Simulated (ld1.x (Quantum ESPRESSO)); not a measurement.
**Pseudopotential generation for Er: TM, LDA (PW92)**

Aim: build the potential from the settings below, then test how well it stands in for the atom: other configurations, scattering, ghost states and the plane-wave cutoff that it needs.

Program: ld1.x (Quantum ESPRESSO) 7.5. Reference atom: LDA (PW92), scalar-relativistic, spherical and spin-unpolarised. All values are calculated.

## (1) Settings

Typed settings, in words:

```
element                        : erbium (Er, Z = 68)
type                           : norm-conserving Troullier–Martins (Kleinman–Bylander form)
frozen core                    : [Kr] 4d10
valence charge                 : 22
reference configuration        : 4f12 5s2 5p6 5d0 6s2 6p0
partial waves                  : 5s (bound): rc 1.25 bohr; 5p (bound): rc 2.40 bohr; 5d (bound, empty): rc 0.55 bohr; 4f (bound): rc 0.95 bohr
occupied shells without a wave : 6s
local potential                : all-electron potential smoothed inside 0.50 bohr (lloc = -1)
core correction                : not asked for
```

## (2) Generating the potential

The input, Er.in:

```
 &input
   title='Er', zed=68., rel=1, dft='PW', iswitch=3,
   config='[Xe] 4f12 5d0 6s2 6p0',
   nld=4, rlderiv=2.60, eminld=-6.0, emaxld=5.0, deld=0.02
 /
 &inputp
   pseudotype=2, tm=.true., lloc=-1, rcloc=0.50,
   nlcc=.false.,
   file_pseudopw='Er.UPF', file_wfcaegen='ae.wfc', file_wfcncgen='nc.wfc', file_beta='beta', file_chi='chi'
 /
4
5S  1  0   2.00   0.00  1.25  1.25  0.0
5P  2  1   6.00   0.00  2.40  2.40  0.0
5D  3  2   0.00   0.00  0.55  0.55  0.0
4F  4  3  12.00   0.00  0.95  0.95  0.0
 &test
   configts(1)='4f12 5s2 5p6 5d0 6s2 6p0'
 /
```

Started as:

```
ld1.x < Er.in > Er.out
```

What the program wrote to Er.out (without the banner and most projector matrices):

```text
     Program LD1 v.7.5
     --------------------------- All-electron run ----------------------------

     Er
     scalar relativistic calculation

     atomic number is 68.00
     dft =PW   lsd =0 sic =0 latt =0  beta=0.20 tr2=1.0E-14
     Exchange-correlation= PW
                           (   1   4   0   0   0   0   0)
     mesh =1267 r(mesh) = 100.03222 a.u. xmin = -7.00 dx = 0.01250
     1 Ry =  13.60569312 eV, c = 137.03599908

     n l     nl                  e(Ry)          e(Ha)          e(eV)
     1 0     1S 1( 2.00)     -4213.3430     -2106.6715    -57325.4523
     2 0     2S 1( 2.00)      -707.9059      -353.9529     -9631.5498
     2 1     2P 1( 6.00)      -626.3537      -313.1768     -8521.9759
     3 0     3S 1( 2.00)      -158.5735       -79.2868     -2157.5024
     3 1     3P 1( 6.00)      -133.7693       -66.8847     -1820.0246
     4 0     4S 1( 2.00)       -31.2352       -15.6176      -424.9764
     4 1     4P 1( 6.00)       -23.0735       -11.5367      -313.9309
     3 2     3D 1(10.00)      -102.6669       -51.3335     -1396.8545
     5 0     5S 1( 2.00)        -3.8237        -1.9118       -52.0237
     5 1     5P 1( 6.00)        -1.9498        -0.9749       -26.5290
     4 2     4D 1(10.00)       -12.1420        -6.0710      -165.2007
     4 3     4F 1(12.00)        -0.2467        -0.1234        -3.3571
     5 2     5D 1( 0.00)        -0.0793        -0.0396        -1.0783
     6 0     6S 1( 2.00)        -0.2929        -0.1465        -3.9857
     6 1     6P 1( 0.00)        -0.0869        -0.0434        -1.1821

     final scf error:  4.8E-16 reached in  33 iterations

     Etot =  -26156.218164 Ry,  -13078.109082 Ha, -355873.477592 eV

     Ekin =   28354.541356 Ry,   14177.270678 Ha,  385783.188329 eV
     Encl =  -64212.190631 Ry,  -32106.095316 Ha, -873651.360485 eV
     Eh   =   10240.155640 Ry,    5120.077820 Ha,  139324.415164 eV
     Exc  =    -538.724528 Ry,    -269.362264 Ha,   -7329.720600 eV

     normalization and overlap integrals

     s(1S/1S) =  1.000000  <r> =   0.0204  <r2> =    0.0006  r(max) =   0.0128
     s(2S/2S) =  1.000000  <r> =   0.0865  <r2> =    0.0088  r(max) =   0.0728
     s(2P/2P) =  1.000000  <r> =   0.0767  <r2> =    0.0072  r(max) =   0.0596
     s(3S/3S) =  1.000000  <r> =   0.2256  <r2> =    0.0581  r(max) =   0.2081
     s(3P/3P) =  1.000000  <r> =   0.2247  <r2> =    0.0585  r(max) =   0.2030
     s(4S/4S) =  1.000000  <r> =   0.5084  <r2> =    0.2919  r(max) =   0.4750
     s(4P/4P) =  1.000000  <r> =   0.5394  <r2> =    0.3312  r(max) =   0.4931
     s(3D/3D) =  1.000000  <r> =   0.2039  <r2> =    0.0488  r(max) =   0.1662
     s(5S/5S) =  1.000000  <r> =   1.2525  <r2> =    1.7697  r(max) =   1.1113
     s(5P/5P) =  1.000000  <r> =   1.4986  <r2> =    2.5675  r(max) =   1.2751
     s(4D/4D) =  1.000000  <r> =   0.5840  <r2> =    0.3963  r(max) =   0.5120
     s(4F/4F) =  1.000001  <r> =   0.8323  <r2> =    0.9759  r(max) =   0.5056
     s(5D/5D) =  1.000000  <r> =   3.5344  <r2> =   16.2915  r(max) =   2.1287
     s(6S/6S) =  1.000000  <r> =   3.9623  <r2> =   17.9335  r(max) =   3.2969
     s(6P/6P) =  1.000000  <r> =   5.7727  <r2> =   38.5593  r(max) =   4.7374

     ------------------------ End of All-electron run ------------------------

     --------------------- Generating NC pseudopotential ---------------------

      Generating local potential from pseudized AE potential:
      Matching radius rcloc =   0.5000

      Local pseudo, rcloc= 0.499 Estimated cut-off energy=    98.02 Ry

      Wfc   5S  rcut= 1.259  Using Troullier-Martins method

      Wfc   5P  rcut= 2.412  Using Troullier-Martins method

      Wfc   5D  rcut= 0.552  Using Troullier-Martins method

      Wfc   4F  rcut= 0.956  Using Troullier-Martins method

     ------------------- End of pseudopotential generation -------------------

     [... the all-electron block is printed once more ...]


     Computing logarithmic derivative in   2.61630

       Warning: n=3, l=2 expected 0 nodes, found 1
       Setting wfc to zero for this iteration
       (This warning will only be printed once per wavefunction)

       Warning: n=3, l=1 expected 1 nodes, found 2
       Setting wfc to zero for this iteration
       (This warning will only be printed once per wavefunction)

     Computing logarithmic derivative in   2.61630
     Computing the partial wave expansion
     R is outside the sphere for l=    0 j= 0.00
     R is outside the sphere for l=    1 j= 0.00
     R is outside the sphere for l=    2 j= 0.00
     R is outside the sphere for l=    3 j= 0.00

     ---------------------- Testing the pseudopotential ----------------------

     Er
     scalar relativistic calculation

     atomic number is 68.00   valence charge is 22.00
     dft =PW   lsd =0 sic =0 latt =0  beta=0.20 tr2=1.0E-14
     mesh =1267 r(mesh) = 100.03222 xmin = -7.00 dx = 0.01250

     n l     nl             e AE (Ry)        e PS (Ry)    De AE-PS (Ry)
     4 3     4F   1(12.00)       -0.24675       -0.24666       -0.00008
     1 0     5S   1( 2.00)       -3.82367       -3.82373        0.00005
     2 1     5P   1( 6.00)       -1.94984       -1.94984        0.00000
     3 2     5D   1( 0.00)       -0.07925       -0.07925        0.00000
     2 0     6S   1( 2.00)       -0.29294       -0.29331        0.00037
     3 1     6P   1( 0.00)       -0.08688       -0.08688        0.00000

     eps = 3.0E-15  iter = 13

     Etot =  -26156.218164 Ry,  -13078.109082 Ha, -355873.477592 eV
     Etotps =  -381.031720 Ry,    -190.515860 Ha,   -5184.200654 eV

     Ekin =     488.945345 Ry,     244.472672 Ha,    6652.440317 eV
     Encl =   -1203.097376 Ry,    -601.548688 Ha,  -16368.973694 eV
     Ehrt =     369.474457 Ry,     184.737229 Ha,    5026.956085 eV
     Ecxc =     -35.927591 Ry,     -17.963795 Ha,    -488.819772 eV
     Epseu=      -0.426556 Ry,      -0.213278 Ha,      -5.803590 eV

     ---------------------- End of pseudopotential test ----------------------
```

It took 4.3 s on 1 thread of Neoverse-N1, shared host. This counts the later configuration tests of the new file too.

All-electron and pseudo partial waves u(r) = r·R(r), from the program's wave files:

```tsv
r (bohr)	5d AE	5d PS	5s AE	5s PS
0.120	0.1288	-0.0171	0.1959	0.0418
0.240	-0.0039	-0.0962	0.0931	0.0937
0.360	-0.1675	-0.1820	-0.5094	0.1681
0.480	-0.1938	-0.1939	-0.4503	0.2786
0.600	-0.1219	-0.1219	-0.0103	0.4356
0.720	-0.0113	-0.0113	0.4541	0.6327
0.840	0.1029	0.1029	0.7927	0.8342
0.960	0.2054	0.2054	0.9830	0.9859
1.080	0.2908	0.2908	1.0517	1.0514
1.200	0.3591	0.3591	1.0363	1.0362
1.320	0.4120	0.4120	0.9691	0.9691
1.440	0.4518	0.4518	0.8748	0.8748
1.560	0.4810	0.4810	0.7700	0.7700
1.680	0.5014	0.5014	0.6652	0.6652
1.800	0.5150	0.5150	0.5667	0.5667
1.920	0.5232	0.5232	0.4774	0.4774
2.040	0.5270	0.5270	0.3987	0.3987
2.160	0.5275	0.5275	0.3306	0.3306
2.280	0.5255	0.5255	0.2726	0.2726
2.400	0.5214	0.5214	0.2237	0.2237
2.520	0.5158	0.5158	0.1829	0.1829
2.640	0.5091	0.5091	0.1490	0.1490
2.760	0.5014	0.5014	0.1211	0.1211
2.880	0.4931	0.4931	0.0982	0.0982
3.000	0.4843	0.4843	0.0794	0.0794
3.120	0.4752	0.4752	0.0642	0.0642
```

[end of part 1 of 2]
